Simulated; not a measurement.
# Mo3Ir: a trial structure relaxed, part 4 of 4

Aim: relax Mo3Ir from this start, Ni3Sn (D0_19) type (P6_3/mmc, No. 194), and see where it ends.

DFT PBE, scalar-relativistic, plane waves, PAW.

### 5 Changing settings: ecutwfc 36.7 Ry, mp_grid.shift [0.5, 0.5, 0.5]

The input, input.yaml:

```yaml
crystal:
  lattice:
    - [5.648646868, 0.0, 0.0]
    - [-2.824323434, 4.8918716847, 0.0]
    - [0.0, 0.0, 4.4776929158]
  atoms:
    - { symbol: Mo, position: [0.8346072055, 0.669214411, 0.25] }
    - { symbol: Mo, position: [0.1653927945, 0.8346072055, 0.75] }
    - { symbol: Mo, position: [0.330785589, 0.1653927945, 0.25] }
    - { symbol: Mo, position: [0.1653927945, 0.330785589, 0.75] }
    - { symbol: Mo, position: [0.8346072055, 0.1653927945, 0.25] }
    - { symbol: Mo, position: [0.669214411, 0.8346072055, 0.75] }
    - { symbol: Ir, position: [0.3333333333, 0.6666666667, 0.25] }
    - { symbol: Ir, position: [0.6666666667, 0.3333333333, 0.75] }
basis:
  ecutwfc: "36.7 Ry"
kpoints:
  mp_grid: { grid: [12, 12, 8], shift: [0.5, 0.5, 0.5] }
hamiltonian:
  xc: pbe
scf:
  occupations: { method: gaussian, width: 0.1 }
output:
  forces: true
  eigenvalues: true
  stress: true
```

Run with:

```bash
$ dft run input.yaml --threads 1 --pin off --max-ram 2560MiB --backend cpu --events-out ev --progress --plain --runs-dir out
```

The program printed, cut to the lines that bear on the results:

```text
Warning: crystal.symmetry: narrowed to the stabiliser of the k-point mesh — unitary ops 24 → 8; excluded 16 operations that carry a point of the 12×12×8 mesh (shift [0.5, 0.5, 0.5]) off the mesh (the run samples exactly the mesh kpoints.mp_grid names, as under crystal.symmetry.detect: [...]
Warning: RAYON_NUM_THREADS=1 ignored (pool sized by the plan → 1); use --threads N
[...]
Pseudopotentials: kind: paw
Pseudopotential: Mo, paw, valence charge 14, recommended cutoff 420 eV (normal), Mo.paw
Pseudopotential: Ir, paw, valence charge 17, recommended cutoff 420 eV (normal), Ir.paw
[...]
  atom   2  Mo     0.02677451    -0.01545827     0.00000000
  atom   3  Mo     0.02216774     0.01252232     0.00000000
  atom   4  Mo    -0.00023922     0.02545899     0.00000000
  atom   5  Mo    -0.02677451     0.01545827     0.00000000
  atom   6  Mo    -0.02216774    -0.01252232     0.00000000
  atom   7  Ir     0.00070248    -0.00040558     0.00000000
  atom   8  Ir    -0.00070248     0.00040558     0.00000000
[...]
--- Stress (GPa, compression-positive) ---
       -0.306897      -0.038872       0.000000
       -0.038872      -0.351782       0.000000
        0.000000       0.000000       0.842651
  P = ⅓ Tr σ = 0.0613 GPa (0.613 kbar)
--- Band table (eV; the first three rows and the last of 168) ---
[...]
```

Wall time 85 s (1 thread of Arm Neoverse V1, shared host); peak memory 1.3 GiB.

```tsv
run	ending	energy change	pressure (GPa)	gap (eV)	force (eV/Å)	cycles	time
step 4	converged	0	0.0	0.00	0.00	-	5.6 min
variant	converged	-2.4 meV/atom	0.1	0.00	0.03	6	85 s
```

Changing the cutoff and k-point mesh moves the energy by -2.4 meV/atom, and the largest force goes from 0.00 to 0.03 eV/Å. More than one kind of setting changed, and this run alone doesn't tell their shares apart.

### 6 Results

This closing draws on all 4 parts. Changes of volume or cell count from the first structure of part 1.

Formation energies count from the elements, computed with the same settings in runs not shown here.

| quantity | value |
| --- | --- |
| cell | a = 5.649 Å, b = 5.649 Å, c = 4.478 Å, α = 90.00°, β = 90.00°, γ = 120.00° |
| space group | P6_3/mmc (No. 194) |
| volume | 15.47 Å³/atom |
| gap on the mesh | none (metal) |
| formation energy from the elements | +0.042 eV/atom |

What this shows: The space group stayed P6_3/mmc, and from the first guess the volume went from 15.78 to 15.47 Å³/atom. The formation energy of +0.04 eV/atom is positive, so the elements lie lower than this structure; another structure of the compound can lie lower. The runs treat Ir without spin-orbit coupling.
